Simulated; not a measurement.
# C2H4 alone in a box

A gas-phase reference: C2H4 in a box wide enough to part it from its images, to get its energy and shape.

Method: DFT PBE, scalar-relativistic, plane waves, PAW.

**1. Starting point**

Bond lengths: C1–C2 1.327 Å, C1–H3 1.084 Å, C1–H4 1.063 Å, C2–H5 1.089 Å, C2–H6 1.108 Å. Angles: C1–C2–H5 121.9°, C1–C2–H6 118.1°, H5–C2–H6 109.7°, C2–C1–H3 119.5°, C2–C1–H4 125.2°, H3–C1–H4 109.8°.

Structure file:

```xyz
6

C     6.8404    7.7364    7.8372
C     8.1665    7.7660    7.8017
H     6.2928    8.6334    8.1041
H     6.2529    6.8779    8.0565
H     8.7315    8.6410    8.1204
H     8.7159    6.8452    8.0802
```

**2. Relaxation**

File input.yaml:

```yaml
crystal:
  lattice:
    - [15.0, 0.0, 0.0]
    - [0.0, 15.5, 0.0]
    - [0.0, 0.0, 16.0]
  atoms:
    - { symbol: C, position: [0.4560270139, 0.4991250305, 0.4898220564] }
    - { symbol: C, position: [0.5444305952, 0.5010310486, 0.4876053477] }
    - { symbol: H, position: [0.4195209691, 0.5569967073, 0.5065060699] }
    - { symbol: H, position: [0.4168620596, 0.4437364684, 0.5035320952] }
    - { symbol: H, position: [0.5820979971, 0.5574833557, 0.5075244829] }
    - { symbol: H, position: [0.5810613651, 0.4416273895, 0.505009948] }
  symmetry: { detect: false }
basis:
  ecutwfc: 420
kpoints:
  mp_grid: { grid: [1, 1, 1] }
hamiltonian:
  xc: pbe
scf:
  occupations: { method: gaussian, width: 0.005 }
output:
  forces: true
  eigenvalues: true
relax:
  adjacent_minimum: "off"
  f_tol: 0.01
  max_steps: 80
```

The run is started by

```
$ dft run input.yaml --threads 1 --pin off --max-ram 2560MiB --backend cpu --events-out ev --progress --plain --runs-dir out
```

The log of the run:

```text
Warning: RAYON_NUM_THREADS=1 ignored (pool sized by the plan → 1); use --threads N
Engine: dft, x86_64-unknown-linux-gnu
Pseudopotentials: kind: paw
Pseudopotential: C, paw, valence charge 4, recommended cutoff 420 eV (normal), C.paw
Pseudopotential: H, paw, valence charge 1, recommended cutoff 420 eV (normal), H.paw
Functional definition: PBE
  parameter kappa = 0.804
  parameter beta = 0.06672455060314922
  exchange = pbe_x(kappa = kappa, mu = beta*pi^2/3)
  correlation = pbe_c(beta = beta)
Crystal: 6 atoms, lattice volume = 3720.000 Å³
Basis set: ecut = 420 eV, 72689 PW (Γ), exchange–correlation on 216×216×216 points (8 copies of the dense FFT grid, shifted against one another)
Bands: 12, of which v1, the nominal top of the filled ones, is band 6 counted from 1 (5 counted from 0)
Symmetry: 1 space group operations
k-points: 1
Non-local potential: C, projectors of the file, l = 0: 2, l = 1: 2, l = 2: 1
Non-local potential: H, projectors of the file, l = 0: 2, l = 1: 1
PAW form: soft (Blöchl's): semilocal exchange-correlation on the pseudo side does not see the compensation charge
PAW one-centre angular grid: C, 110 points (default); XC on 64 Gauss nodes
PAW one-centre angular grid: H, 110 points (default); XC on 64 Gauss nodes
Initial density: superposition of atomic densities (neutral atoms: chi_scale 0, normalization atom), corrected by the library's trained network
Initial wavefunctions: pseudopotential atomic-orbital guess
Functional: x = pbe(κ = 0.804, μ = 0.2195149727645171), c = pbe(β = 0.06672455060314922)
SCF iter   1: F=—  HF=-564.866108 eV  |F-HF|=—  |Δ(HF+E_count)|=         —  Δρ=6.95e-4  dr2=2.50e-2  ethr=1.77e-3  ⟨swp⟩=11.0  Hψ=127  notcnv=0
preconditioner: auto → Resta (q_TF=auto, 1.049 Å⁻¹)  ε∞=1.0  [insulator: Δε(μ)=5.323 eV  Ē_g=9.046 eV  σ=0.005 eV  W_gap=1.00  n_scr=80 (ndim 8)  ℏωp=1.7 eV  f_vac=0.915  D(μ)=0.00/eV (n_scr^D=0)  ε∞_Penn≈1.0  vacuum switching on, ρ_ref=5.9e-3 e/Å³]
SCF iter   2: F=—  HF=-564.869288 eV  |F-HF|=—  |Δ(HF+E_count)|=   3.18e-3  Δρ=2.93e-4  dr2=2.50e-3  ethr=2.08e-4  ⟨swp⟩=3.0  Hψ=33  notcnv=0  defer=1
SCF iter   3: F=—  HF=-564.874301 eV  |F-HF|=—  |Δ(HF+E_count)|=   5.01e-3  Δρ=1.08e-4  dr2=4.68e-4  ethr=2.09e-5  ⟨swp⟩=6.0  Hψ=31  notcnv=0  defer=1
SCF iter   4: F=—  HF=-564.875627 eV  |F-HF|=—  |Δ(HF+E_count)|=   1.33e-3  Δρ=9.48e-5  dr2=4.89e-4  ethr=3.90e-6  ⟨swp⟩=7.0  Hψ=39  notcnv=0  defer=1
SCF iter   5: F=—  HF=-564.875673 eV  |F-HF|=—  |Δ(HF+E_count)|=   4.51e-5  Δρ=9.23e-6  dr2=3.36e-6  ethr=3.90e-6  ⟨swp⟩=6.0  Hψ=33  notcnv=0  defer=1
iter 6 did not close the SCF: its close was put off until two iterations running show no level that it waits for move by more than its bar (scf_convergence_deferred on its scf_iter line)
SCF iter   6: F=-564.875693 eV  HF=-564.875693 eV  |F-HF|=3.54e-7  |Δ(HF+E_count)|=   2.05e-5  Δρ=4.21e-6  dr2=5.01e-7  ethr=2.08e-8  ⟨swp⟩=19.0  Hψ=101  notcnv=0
iter 7 did not close the SCF: its close was put off until two iterations running show no level that it waits for move by more than its bar (scf_convergence_deferred on its scf_iter line)
SCF iter   7: F=-564.875694 eV  HF=-564.875694 eV  |F-HF|=3.48e-8  |Δ(HF+E_count)|=   5.10e-7  Δρ=1.05e-6  dr2=2.35e-8  ethr=4.18e-9  ⟨swp⟩=10.0  Hψ=82  notcnv=0
SCF iter   8: F=-564.875694 eV  HF=-564.875694 eV  |F-HF|=6.85e-10  |Δ(HF+E_count)|=   4.14e-8  Δρ=1.15e-7  dr2=4.32e-10  ethr=1.95e-10  ⟨swp⟩=8.0  Hψ=70  notcnv=0
SCF 1 converged in 8 iterations: F = -564.875694 eV  dr2 = 4.32e-10
relax step   1: F+E_penalty+E_count = -564.87569366 eV  Δ(F+E_penalty+E_count) = +0.000e0 eV  max|allowed force component| = 1.902e0 eV/Å  Δτ_max = 0.0000 Å  (8 SCF iters, dr2 threshold 2.50e-6 eV, accepted)
Initial density: handed on by an earlier stage of this run
Initial wavefunctions: those handed on with the density
iter 1 solved again at ethr=2.72e-3 eV; its pass at ethr=3.10e-3 eV (dr2=3.27e-1 eV) is discarded
SCF iter   1: F=—  HF=-565.318690 eV  |F-HF|=—  |Δ(HF+E_count)|=         —  Δρ=3.84e-3  dr2=3.30e-1  ethr=2.72e-3  ⟨swp⟩=1.0  Hψ=93  notcnv=0
preconditioner: auto → Resta (q_TF=auto, 1.049 Å⁻¹)  ε∞=1.0  [insulator: Δε(μ)=5.663 eV  Ē_g=9.781 eV  σ=0.005 eV  W_gap=1.00  n_scr=80 (ndim 8)  ℏωp=1.9 eV  f_vac=0.951  D(μ)=0.00/eV (n_scr^D=0)  ε∞_Penn≈1.0  vacuum switching on, ρ_ref=6.9e-3 e/Å³]
SCF iter   2: F=—  HF=-565.246002 eV  |F-HF|=—  |Δ(HF+E_count)|=   7.27e-2  Δρ=1.49e-3  dr2=2.70e-2  ethr=2.72e-3  ⟨swp⟩=3.0  Hψ=17  notcnv=0  defer=1
SCF iter   3: F=—  HF=-565.252480 eV  |F-HF|=—  |Δ(HF+E_count)|=   6.48e-3  Δρ=6.23e-4  dr2=5.93e-3  ethr=2.25e-4  ⟨swp⟩=3.0  Hψ=23  notcnv=0  defer=1
SCF iter   4: F=—  HF=-565.254062 eV  |F-HF|=—  |Δ(HF+E_count)|=   1.58e-3  Δρ=2.08e-4  dr2=1.42e-3  ethr=4.94e-5  ⟨swp⟩=4.0  Hψ=24  notcnv=0  defer=1
SCF iter   5: F=—  HF=-565.254082 eV  |F-HF|=—  |Δ(HF+E_count)|=   1.99e-5  Δρ=8.19e-5  dr2=3.21e-4  ethr=1.18e-5  ⟨swp⟩=4.0  Hψ=28  notcnv=0  defer=1
SCF iter   6: F=-565.254028 eV  HF=-565.254027 eV  |F-HF|=9.24e-7  |Δ(HF+E_count)|=   5.54e-5  Δρ=1.93e-5  dr2=9.29e-6  ethr=8.33e-7  ⟨swp⟩=17.0  Hψ=96  notcnv=0
SCF 2 converged in 6 iterations: F = -565.254028 eV  dr2 = 9.29e-6
relax step   2: F+E_penalty+E_count = -565.25402770 eV  Δ(F+E_penalty+E_count) = -3.783e-1 eV  max|allowed force component| = 1.442e0 eV/Å  Δτ_max = 0.1949 Å  (6 SCF iters, dr2 threshold 1.00e-4 eV, accepted)
iter 1 solved again at ethr=6.36e-4 eV; its pass at ethr=3.10e-3 eV (dr2=7.63e-2 eV) is discarded
SCF iter   1: F=—  HF=-565.364534 eV  |F-HF|=—  |Δ(HF+E_count)|=         —  Δρ=1.87e-3  dr2=8.38e-2  ethr=6.36e-4  ⟨swp⟩=2.0  Hψ=65  notcnv=0  defer=1
eigensolver tolerance schedule calibrated: the retry pair's looser diagonalisation under-reported the residual by θ = 0.09 (0.13/decade); ethr = c·dr2/N_el runs at the constant in force after the calibration composes with the one it found (an armed cap, an earlier calibration), c = 6.0e-2
preconditioner: auto → Resta (q_TF=auto, 1.049 Å⁻¹)  ε∞=1.0  [insulator: Δε(μ)=5.618 eV  Ē_g=10.322 eV  σ=0.005 eV  W_gap=1.00  n_scr=80 (ndim 8)  ℏωp=1.9 eV  f_vac=0.955  D(μ)=0.00/eV (n_scr^D=0)  ε∞_Penn≈1.0  vacuum switching on, ρ_ref=7.7e-3 e/Å³]
SCF iter   2: F=—  HF=-565.346893 eV  |F-HF|=—  |Δ(HF+E_count)|=   1.76e-2  Δρ=6.98e-4  dr2=9.17e-3  ethr=4.18e-4  ⟨swp⟩=3.0  Hψ=22  notcnv=0  defer=1
SCF iter   3: F=—  HF=-565.346327 eV  |F-HF|=—  |Δ(HF+E_count)|=   5.66e-4  Δρ=3.40e-4  dr2=2.22e-3  ethr=4.57e-5  ⟨swp⟩=3.0  Hψ=25  notcnv=0  defer=1
SCF iter   4: F=—  HF=-565.346601 eV  |F-HF|=—  |Δ(HF+E_count)|=   2.74e-4  Δρ=1.59e-4  dr2=1.10e-3  ethr=1.11e-5  ⟨swp⟩=5.0  Hψ=32  notcnv=0  defer=1
SCF iter   5: F=—  HF=-565.346414 eV  |F-HF|=—  |Δ(HF+E_count)|=   1.87e-4  Δρ=3.03e-5  dr2=1.95e-5  ethr=5.50e-6  ⟨swp⟩=5.0  Hψ=29  notcnv=0  defer=1
SCF iter   6: F=-565.346423 eV  HF=-565.346424 eV  |F-HF|=3.77e-7  |Δ(HF+E_count)|=   9.73e-6  Δρ=4.04e-6  dr2=7.42e-7  ethr=9.71e-8  ⟨swp⟩=15.0  Hψ=91  notcnv=0
SCF 3 converged in 6 iterations: F = -565.346423 eV  dr2 = 7.42e-7
relax step   3: F+E_penalty+E_count = -565.34642330 eV  Δ(F+E_penalty+E_count) = -9.240e-2 eV  max|allowed force component| = 7.896e-1 eV/Å  Δτ_max = 0.0767 Å  (6 SCF iters, dr2 threshold 1.00e-4 eV, accepted)
SCF iter   1: F=—  HF=-565.360517 eV  |F-HF|=—  |Δ(HF+E_count)|=         —  Δρ=4.97e-4  dr2=3.67e-3  ethr=8.11e-4  ⟨swp⟩=3.0  Hψ=44  notcnv=0  defer=1
preconditioner: auto → Resta (q_TF=auto, 1.049 Å⁻¹)  ε∞=1.0  [insulator: Δε(μ)=5.731 eV  Ē_g=10.126 eV  σ=0.005 eV  W_gap=1.00  n_scr=80 (ndim 8)  ℏωp=1.9 eV  f_vac=0.953  D(μ)=0.00/eV (n_scr^D=0)  ε∞_Penn≈1.0  vacuum switching on, ρ_ref=7.4e-3 e/Å³]
SCF iter   2: F=—  HF=-565.360164 eV  |F-HF|=—  |Δ(HF+E_count)|=   3.53e-4  Δρ=2.24e-4  dr2=6.64e-4  ethr=3.06e-5  ⟨swp⟩=2.0  Hψ=27  notcnv=0  defer=1
SCF iter   3: F=—  HF=-565.360292 eV  |F-HF|=—  |Δ(HF+E_count)|=   1.28e-4  Δρ=3.97e-5  dr2=6.36e-5  ethr=5.54e-6  ⟨swp⟩=6.0  Hψ=30  notcnv=0  defer=1
SCF iter   4: F=-565.360281 eV  HF=-565.360280 eV  |F-HF|=1.40e-6  |Δ(HF+E_count)|=   1.20e-5  Δρ=1.22e-5  dr2=3.66e-6  ethr=5.30e-7  ⟨swp⟩=15.0  Hψ=85  notcnv=0
SCF 4 converged in 4 iterations: F = -565.360281 eV  dr2 = 3.66e-6
relax step   4: F+E_penalty+E_count = -565.36028115 eV  Δ(F+E_penalty+E_count) = -1.386e-2 eV  max|allowed force component| = 2.280e-1 eV/Å  Δτ_max = 0.0264 Å  (4 SCF iters, dr2 threshold 1.00e-4 eV, accepted)
SCF iter   1: F=—  HF=-565.361296 eV  |F-HF|=—  |Δ(HF+E_count)|=         —  Δρ=1.53e-4  dr2=8.22e-4  ethr=8.95e-6  ⟨swp⟩=5.0  Hψ=49  notcnv=0  defer=1
preconditioner: auto → Resta (q_TF=auto, 1.049 Å⁻¹)  ε∞=1.0  [insulator: Δε(μ)=5.669 eV  Ē_g=10.122 eV  σ=0.005 eV  W_gap=1.00  n_scr=80 (ndim 8)  ℏωp=1.9 eV  f_vac=0.953  D(μ)=0.00/eV (n_scr^D=0)  ε∞_Penn≈1.0  vacuum switching on, ρ_ref=7.4e-3 e/Å³]
SCF iter   2: F=—  HF=-565.361110 eV  |F-HF|=—  |Δ(HF+E_count)|=   1.86e-4  Δρ=4.81e-5  dr2=5.66e-5  ethr=6.85e-6  ⟨swp⟩=4.0  Hψ=36  notcnv=0  defer=1
SCF iter   3: F=—  HF=-565.361107 eV  |F-HF|=—  |Δ(HF+E_count)|=   2.67e-6  Δρ=2.39e-5  dr2=7.59e-6  ethr=3.61e-8  ⟨swp⟩=12.0  Hψ=83  notcnv=0
iter 4 did not close the SCF: its close was put off until two iterations running show no level that it waits for move by more than its bar (scf_convergence_deferred on its scf_iter line)
SCF iter   4: F=-565.361110 eV  HF=-565.361112 eV  |F-HF|=2.35e-6  |Δ(HF+E_count)|=   5.48e-6  Δρ=9.73e-6  dr2=3.87e-6  ethr=3.61e-8  ⟨swp⟩=13.0  Hψ=81  notcnv=0
SCF iter   5: F=-565.361112 eV  HF=-565.361112 eV  |F-HF|=1.30e-7  |Δ(HF+E_count)|=   3.69e-7  Δρ=2.25e-6  dr2=9.20e-8  ethr=3.22e-8  ⟨swp⟩=8.0  Hψ=71  notcnv=0
SCF 5 converged in 5 iterations: F = -565.361112 eV  dr2 = 9.20e-8
relax step   5: F+E_penalty+E_count = -565.36111214 eV  Δ(F+E_penalty+E_count) = -8.310e-4 eV  max|allowed force component| = 6.765e-3 eV/Å  Δτ_max = 0.0041 Å  (5 SCF iters, dr2 threshold 4.33e-6 eV, accepted)
iter 1 solved again at ethr=7.75e-10 eV; its pass at ethr=3.10e-3 eV (dr2=9.30e-8 eV) is discarded
SCF iter   1: F=—  HF=-565.361078 eV  |F-HF|=—  |Δ(HF+E_count)|=         —  Δρ=2.25e-6  dr2=9.24e-8  ethr=7.75e-10  ⟨swp⟩=1.0  Hψ=48  notcnv=0
preconditioner: auto → Resta (q_TF=auto, 1.049 Å⁻¹)  ε∞=1.0  [insulator: Δε(μ)=5.678 eV  Ē_g=10.150 eV  σ=0.005 eV  W_gap=1.00  n_scr=80 (ndim 8)  ℏωp=1.9 eV  f_vac=0.954  D(μ)=0.00/eV (n_scr^D=0)  ε∞_Penn≈1.0  vacuum switching on, ρ_ref=7.5e-3 e/Å³]
SCF iter   2: F=-565.361112 eV  HF=-565.361112 eV  |F-HF|=4.62e-8  |Δ(HF+E_count)|=   3.40e-5  Δρ=1.21e-6  dr2=3.41e-8  ethr=7.70e-10  ⟨swp⟩=9.0  Hψ=60  notcnv=0
SCF 6 converged in 2 iterations: F = -565.361112 eV  dr2 = 3.41e-8
relax step   6: F+E_penalty+E_count = -565.36111215 eV  Δ(F+E_penalty+E_count) = -1.043e-8 eV  max|allowed force component| = 7.108e-3 eV/Å  Δτ_max = 0.0000 Å  (2 SCF iters, accepted)
SCF converged after 2 iterations
Free energy (F): -565.361112 eV
Harris-Foulkes:  -565.361112 eV  (|F-HF|=4.62e-8)
Internal energy: -565.361112 eV  (E = F + TS)
E sigma→0 (E₀):  -565.361112 eV
Fermi energy:    -3.861418 eV
--- Per-component energies (eV) ---
  E_band       = -139.063567
  E_kinetic    = 233.858705
  E_local      = -1486.113911  (includes V_loc(G=0)·N_el)
  E_nonlocal   = 61.951461
  E_hartree    = 615.390334
  E_xc         = -130.554318
  E_vxc        = -163.106573  (∫ρ·V_xc dr)
  E_paw        = -200.979760  (= ΣΔE_a)
  E_vpaw       = -16.427456  (= ΣTr[D̂ρ^β])
  E_aug_tail   = -0.005463  (compensation charges beyond the density's cutoff)
  E_ewald      = 341.091841
  E_smearing   = -0.000000  (= −TS)
  E_closure    = -0.000000  (closes the sum)
  Σ components = -565.361112   (vs F -565.361112, Δ=0.00e0)
--- Forces (eV/Å), atoms counted from 1 ---
  atom   1  C     -0.00549187    -0.00029579     0.00127414
  atom   2  C      0.00124020     0.00173523     0.00098495
  atom   3  H     -0.00337605    -0.00710823    -0.00127752
  atom   4  H     -0.00267142     0.00672286     0.00001239
  atom   5  H      0.00572050    -0.00468588    -0.00014866
  atom   6  H      0.00444507     0.00363220    -0.00085220
  max |Σ_I F_I| component: 1.34e-4 eV/Å
--- Band table (eV) ---
  k-point 0: bands = ["-18.7307", "-14.1526", "-11.3920", "-10.1181", "-8.4380", "-6.7004", "-1.0225", "-0.3207", "0.2530", "0.2771", "0.2929", "0.4592"]
--- Relaxed structure (6 steps of the walk, 6 accepted, 0 SCFs on fresh bases) ---
  F+E_penalty+E_count = -565.36111215 eV   max|allowed force component| = 7.108e-3 eV/Å
  atoms:
    - { symbol: C, position: [0.4556007687722503, 0.500262203100787, 0.4998439263786153] }
    - { symbol: C, position: [0.5444038321994578, 0.49972586970429067, 0.5001390217128181] }
    - { symbol: H, position: [0.4178102984505167, 0.5603836278054845, 0.5012002127198144] }
    - { symbol: H, position: [0.4170274575665794, 0.4406143679033827, 0.4982625713655767] }
    - { symbol: H, position: [0.5829405224114248, 0.559388880866485, 0.5017307440869874] }
    - { symbol: H, position: [0.5822171205997709, 0.43962505061956997, 0.498823523836188] }
```

Wall time 42 s (1 thread of Intel Xeon 6975P-C (Granite Rapids), shared host); peak memory 1.6 GiB.

```
step  energy from step 1 (eV)  largest force component (eV/Å)
   1                   0.0000                          1.9019
   2                  -0.3783                          1.4419
   3                  -0.4707                          0.7896
   4                  -0.4846                          0.2280
   5                  -0.4854                          0.0068
   6                  -0.4854                          0.0071
```

After: Bond lengths: C1–C2 1.332 Å, C1–H3 1.091 Å, C1–H4 1.091 Å, C2–H5 1.091 Å, C2–H6 1.091 Å. Angles: C1–C2–H5 121.6°, C1–C2–H6 121.7°, H5–C2–H6 116.7°, C2–C1–H3 121.7°, C2–C1–H4 121.7°, H3–C1–H4 116.7°.

**3. What came out**

| quantity | value |
| --- | --- |
| energy | -565.3611 eV |
| shortest bond | 1.091 Å |
| gap between highest filled and lowest empty level | 5.68 eV |

What this shows: The run has no spin polarisation, as suits a closed shell.
